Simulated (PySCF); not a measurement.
# SnBr⁺: the SCF solver's settings, part 2 of 3

PySCF 2.14.0; each run moves one setting of the base script, with the edits that it forces.

**5. Initial guess hcore**

Variant 3 changes initial guess: minao → hcore.

input.py

```python
from pyscf import gto, scf, mcscf

mol = gto.M(
    atom='Sn 0 0 0; Br 0 0 2.565',
    basis='lanl2dz',
    ecp={'Sn': 'lanl2dz', 'Br': 'lanl2dz'},
    charge=1,
    spin=0,
    verbose=4,
)
mf = scf.ROHF(mol)
mf.init_guess = 'hcore'
mf.kernel()
mc = mcscf.CASSCF(mf, 5, 6)
mc.kernel()
mc.analyze()
mf.dip_moment()
print('orbital energies (hartree):', mf.mo_energy[..., max(0, mol.nelec[1]-3):mol.nelec[0]+3].round(4))
```

Run with:

```console
$ OMP_NUM_THREADS=1 python input.py
```

Output:

```text
PySCF version 2.14.0

[INPUT] verbose = 4
[INPUT] num. atoms = 2
[INPUT] num. electrons = 10
[INPUT] charge = 1
[INPUT] spin (= nelec alpha-beta = 2S) = 0
[INPUT] symmetry False subgroup None
[INPUT] Mole.unit = angstrom
[INPUT] Symbol           X                Y                Z      unit          X                Y                Z       unit  Magmom
[INPUT]  1 Sn     0.000000000000   0.000000000000   0.000000000000 AA    0.000000000000   0.000000000000   0.000000000000 Bohr   0.0
[INPUT]  2 Br     0.000000000000   0.000000000000   2.565000000000 AA    0.000000000000   0.000000000000   4.847147509509 Bohr   0.0

nuclear repulsion = 5.77659333557895
number of shells = 8
number of NR pGTOs = 24
number of NR cGTOs = 16
basis = lanl2dz
ecp = {'Sn': 'lanl2dz', 'Br': 'lanl2dz'}

******** <class 'pyscf.scf.rohf.ROHF'> ********
method = ROHF
initial guess = hcore
damping factor = 0
level_shift factor = 0
DIIS = <class 'pyscf.scf.diis.CDIIS'>
diis_start_cycle = 1
diis_space = 8
diis_damp = 0
SCF conv_tol = 1e-09
SCF conv_tol_grad = None
SCF max_cycles = 50
direct_scf = True
direct_scf_tol = 1e-13
num. doubly occ = 5  num. singly occ = 0
Set gradient conv threshold to 3.16228e-05
Initial guess from hcore.
  HOMO = -3.04428493589375  LUMO = -2.50777554205622  gap/eV = 14.59916
init E= -14.1076488853654
  HOMO = -0.323741455014622  LUMO = -0.0602104751878861  gap/eV = 7.17104
cycle= 1 E= -11.8281309509968  delta_E= 2.28  |g|= 1.38  |ddm|= 2.97
  HOMO = -0.408640131019104  LUMO = -0.29028908509787  gap/eV = 3.22050
cycle= 2 E= -14.4219399128747  delta_E= -2.59  |g|=  1.5  |ddm|= 2.92
  HOMO = -0.499739869899362  LUMO = -0.186635363133854  gap/eV = 8.52001
cycle= 3 E= -15.5651409273766  delta_E= -1.14  |g|= 0.752  |ddm|= 1.72
  HOMO = -0.616044438211663  LUMO = -0.232242333738522  gap/eV = 10.44379
cycle= 4 E= -15.8323191564737  delta_E= -0.267  |g|= 0.399  |ddm|= 0.558
  HOMO = -0.624491777695153  LUMO = -0.264472399961064  gap/eV = 9.79663
cycle= 5 E= -15.9365173226181  delta_E= -0.104  |g|= 0.153  |ddm|= 0.423
  HOMO = -0.616896853544199  LUMO = -0.250211063076606  gap/eV = 9.97803
cycle= 6 E= -15.9505250913386  delta_E= -0.014  |g|= 0.0564  |ddm|= 0.138
  HOMO = -0.607096679191032  LUMO = -0.252623143349652  gap/eV = 9.64572
cycle= 7 E= -15.952427627334  delta_E= -0.0019  |g|= 0.00438  |ddm|= 0.0588
  HOMO = -0.606530409116753  LUMO = -0.252852697501293  gap/eV = 9.62406
cycle= 8 E= -15.9524394699216  delta_E= -1.18e-05  |g|= 0.000614  |ddm|= 0.00453
  HOMO = -0.606609211846873  LUMO = -0.252898691333374  gap/eV = 9.62495
cycle= 9 E= -15.9524402889698  delta_E= -8.19e-07  |g|= 0.000363  |ddm|= 0.00167
  HOMO = -0.606680449219513  LUMO = -0.252899549867956  gap/eV = 9.62687
cycle= 10 E= -15.9524404291112  delta_E= -1.4e-07  |g|= 1.86e-05  |ddm|= 0.000798
  HOMO = -0.606688690723684  LUMO = -0.25290103152488  gap/eV = 9.62705
cycle= 11 E= -15.9524404298513  delta_E= -7.4e-10  |g|= 2.13e-06  |ddm|= 6.37e-05
  HOMO = -0.606688919325725  LUMO = -0.252900804874423  gap/eV = 9.62706
Extra cycle  E= -15.9524404298541  delta_E= -2.76e-12  |g|= 1.07e-06  |ddm|= 3.39e-06
converged SCF energy = -15.9524404298541

******** <class 'pyscf.mcscf.mc1step.CASSCF'> ********
CAS (3e+3e, 5o), ncore = 2, nvir = 9
max_cycle_macro = 50
max_cycle_micro = 4
conv_tol = 1e-07
conv_tol_grad = None
orbital rotation max_stepsize = 0.02
orbital rotation threshold for CI restart = 0.01
augmented hessian ah_max_cycle = 30
augmented hessian ah_conv_tol = 1e-12
augmented hessian ah_linear dependence = 1e-14
augmented hessian ah_level shift = 1e-08
augmented hessian ah_start_tol = 2.5
augmented hessian ah_start_cycle = 3
augmented hessian ah_grad_trust_region = 3
kf_trust_region = 3
kf_interval = 4
ci_response_space = 4
ci_grad_trust_region = 3
with_dep4 0
natorb = False
canonicalization = True
sorting_mo_energy = False
ao2mo_level = 2
internal_rotation = False
******** <class 'pyscf.fci.direct_spin1.FCISolver'> ********
max. cycles = 50
conv_tol = 1e-08
davidson only = False
linear dependence = 1e-12
level shift = 0.001
max iter space = 12
nroots = 1
pspace_size = 400
spin = None
CASCI E = -15.9590864938247  S^2 = 0.0000000
Set conv_tol_grad to 0.000316228
macro iter   1 ( 21 JK    4 micro), CASSCF E = -15.9636027278143  dE = -4.51623399e-03  S^2 = 0.0000000
               |grad[o]|=0.0267  |grad[c]|=0.0111  |ddm|=0.0251  |maxRot[o]|=0.159
macro iter   2 ( 21 JK    4 micro), CASSCF E = -15.9675933219182  dE = -3.99059410e-03  S^2 = 0.0000000
               |grad[o]|=0.0296  |grad[c]|=0.00978  |ddm|=0.0259  |maxRot[o]|=0.159
macro iter   3 ( 21 JK    4 micro), CASSCF E = -15.9717374850742  dE = -4.14416316e-03  S^2 = 0.0000000
               |grad[o]|=0.0261  |grad[c]|=0.0131  |ddm|=0.028  |maxRot[o]|=0.159
macro iter   4 ( 21 JK    4 micro), CASSCF E = -15.9748151535835  dE = -3.07766851e-03  S^2 = 0.0000000
               |grad[o]|=0.018  |grad[c]|=0.00714  |ddm|=0.0311  |maxRot[o]|=0.159
macro iter   5 ( 21 JK    4 micro), CASSCF E = -15.9768112899954  dE = -1.99613641e-03  S^2 = 0.0000000
               |grad[o]|=0.0101  |grad[c]|=0.00336  |ddm|=0.00596  |maxRot[o]|=0.159
macro iter   6 ( 15 JK    4 micro), CASSCF E = -15.9775614968223  dE = -7.50206827e-04  S^2 = 0.0000000
               |grad[o]|=0.00659  |grad[c]|=0.00261  |ddm|=0.00487  |maxRot[o]|= 0.12
macro iter   7 ( 13 JK    4 micro), CASSCF E = -15.9776635878004  dE = -1.02090978e-04  S^2 = 0.0000000
               |grad[o]|=0.00397  |grad[c]|=0.00103  |ddm|=0.00801  |maxRot[o]|=0.0504
macro iter   8 ( 11 JK    4 micro), CASSCF E = -15.9776665101370  dE = -2.92233654e-06  S^2 = 0.0000000
               |grad[o]|=0.00121  |grad[c]|=0.000137  |ddm|=0.00338  |maxRot[o]|=0.00628
macro iter   9 (  3 JK    1 micro), CASSCF E = -15.9776665572444  dE = -4.71074628e-08  S^2 = 0.0000000
               |grad[o]|=0.000163  |grad[c]|=0.000112  |ddm|=0.00033  |maxRot[o]|=0.00227
1-step CASSCF converged in   9 macro (147 JK  33 micro) steps
CASSCF canonicalization
Density matrix diagonal elements [1.97630862 1.97630884 1.94752716 0.04992766 0.04992771]
CASSCF energy = -15.9776665572444
CASCI E = -15.9776665572444  E(CI) = -8.08694406846697  S^2 = 0.0000000
Natural occ [1.98127803 1.98127798 1.94752715 0.04495854 0.04495831]
Natural orbital (expansion on meta-Lowdin AOs) in CAS space
               #1        #2        #3        #4        #5
0 Sn 5s          0.00035  -0.00023   0.80691   0.00001  -0.00009
0 Sn 6s          0.00018  -0.00012   0.52197   0.00001  -0.00008
0 Sn 5px         0.24079   0.18577  -0.00003   0.92036  -0.15907
0 Sn 5py        -0.18577   0.24079   0.00008   0.15907   0.92036
0 Sn 5pz         0.00041  -0.00027  -0.24863   0.00007  -0.00057
0 Sn 6px         0.08865   0.06839  -0.00001   0.11989  -0.02072
0 Sn 6py        -0.06839   0.08865   0.00003   0.02072   0.11989
0 Sn 6pz         0.00001  -0.00001  -0.06325   0.00000  -0.00004
1 Br 4s         -0.00006   0.00004  -0.06773  -0.00001   0.00011
1 Br 5s         -0.00006   0.00004  -0.02217  -0.00001   0.00009
1 Br 4px         0.69104   0.53314  -0.00008  -0.33076   0.05717
1 Br 4py        -0.53314   0.69104   0.00023  -0.05717  -0.33076
1 Br 4pz        -0.00065   0.00042   0.06983   0.00006  -0.00044
1 Br 5px         0.28895   0.22293  -0.00003  -0.01272   0.00220
1 Br 5py        -0.22293   0.28895   0.00010  -0.00220  -0.01272
1 Br 5pz        -0.00023   0.00015  -0.02604   0.00001  -0.00010
<mo_coeff-mcscf|mo_coeff-hf>  1      1        0.99691503
<mo_coeff-mcscf|mo_coeff-hf>  2      2        0.55623145
<mo_coeff-mcscf|mo_coeff-hf>  2      5       -0.82998478
<mo_coeff-mcscf|mo_coeff-hf>  3      3        0.99995121
<mo_coeff-mcscf|mo_coeff-hf>  4      4        0.99995168
<mo_coeff-mcscf|mo_coeff-hf>  5      2        0.82769744
<mo_coeff-mcscf|mo_coeff-hf>  5      5        0.55563732
<mo_coeff-mcscf|mo_coeff-hf>  6      6        0.96569560
<mo_coeff-mcscf|mo_coeff-hf>  7      7        0.96569576
<mo_coeff-mcscf|mo_coeff-hf>  8      8        0.99914490
<mo_coeff-mcscf|mo_coeff-hf>  9      9        0.96180930
<mo_coeff-mcscf|mo_coeff-hf>  10     10       0.96180920
<mo_coeff-mcscf|mo_coeff-hf>  11     11       0.99990160
<mo_coeff-mcscf|mo_coeff-hf>  12     13       0.96813158
<mo_coeff-mcscf|mo_coeff-hf>  13     12       0.96813207
<mo_coeff-mcscf|mo_coeff-hf>  14     14       0.99998385
<mo_coeff-mcscf|mo_coeff-hf>  15     15       0.99999993
<mo_coeff-mcscf|mo_coeff-hf>  16     16       0.99999993
** Largest CI components **
  [alpha occ-orbitals] [beta occ-orbitals]            CI coefficient
  [0 1 2]              [0 1 2]                        -0.971400596387
  [0 1 3]              [0 1 3]                         0.112761760309
  [0 1 4]              [0 1 4]                         0.112762238031
 ** Mulliken pop on meta-lowdin orthogonal AOs  **
 ** Mulliken pop  **
pop of  0 Sn 5s           1.34663
pop of  0 Sn 6s           0.55071
pop of  0 Sn 5px          0.22248
pop of  0 Sn 5py          0.22248
pop of  0 Sn 5pz          0.71854
pop of  0 Sn 6px          0.02550
pop of  0 Sn 6py          0.02550
pop of  0 Sn 6pz          0.03052
pop of  1 Br 4s           1.39543
pop of  1 Br 5s           0.50693
pop of  1 Br 4px          1.51437
pop of  1 Br 4py          1.51437
pop of  1 Br 4pz          1.25158
pop of  1 Br 5px          0.26389
pop of  1 Br 5py          0.26389
pop of  1 Br 5pz          0.14719
 ** Mulliken atomic charges  **
charge of    0Sn =      0.85764
charge of    1Br =      0.14236
Mulliken spin population analysis on meta-Lowdin AOs:
 ** Mulliken pop on meta-lowdin orthogonal AOs  **
 ** Mulliken pop  **
pop of  0 Sn 5s          -0.00000
pop of  0 Sn 6s           0.00000
pop of  0 Sn 5px          0.00000
pop of  0 Sn 5py         -0.00000
pop of  0 Sn 5pz         -0.00000
pop of  0 Sn 6px          0.00000
pop of  0 Sn 6py         -0.00000
pop of  0 Sn 6pz         -0.00000
pop of  1 Br 4s           0.00000
pop of  1 Br 5s           0.00000
pop of  1 Br 4px         -0.00000
pop of  1 Br 4py         -0.00000
pop of  1 Br 4pz          0.00000
pop of  1 Br 5px         -0.00000
pop of  1 Br 5py         -0.00000
pop of  1 Br 5pz         -0.00000
 ** Mulliken atomic charges  **
charge of    0Sn =      4.00000
charge of    1Br =      7.00000
spop of 0 Sn 5s        -0.00000
spop of 0 Sn 6s         0.00000
spop of 0 Sn 5px        0.00000
spop of 0 Sn 5py       -0.00000
spop of 0 Sn 5pz       -0.00000
spop of 0 Sn 6px        0.00000
spop of 0 Sn 6py       -0.00000
spop of 0 Sn 6pz       -0.00000
spop of 1 Br 4s         0.00000
spop of 1 Br 5s         0.00000
spop of 1 Br 4px       -0.00000
spop of 1 Br 4py       -0.00000
spop of 1 Br 4pz        0.00000
spop of 1 Br 5px       -0.00000
spop of 1 Br 5py       -0.00000
spop of 1 Br 5pz       -0.00000
Mulliken atomic spins:
spin of  0Sn =      0.00000
spin of  1Br =      0.00000

WARN: System has nonzero charge 1; the dipole moment is origin-dependent.
Location of origin: [0. 0. 0.]

Dipole moment(X, Y, Z, Debye):  0.00000, -0.00000, -1.49859
orbital energies (hartree): [-0.6102 -0.6102 -0.6067 -0.2529 -0.2529 -0.155 ]
```

Run time: 1.5 s. Hardware: 1 thread of Arm Neoverse V1, shared host.

Result: E(SCF) = -15.952440 Eh (no change), 11 cycles, E(CAS) − E(SCF) = -0.02523 Eh.

Natural occupations of the active orbitals: 1.98, 1.98, 1.95, 0.04, 0.04. All lie within 0.1 of a whole number.

(Continued in part 3 of 3.)
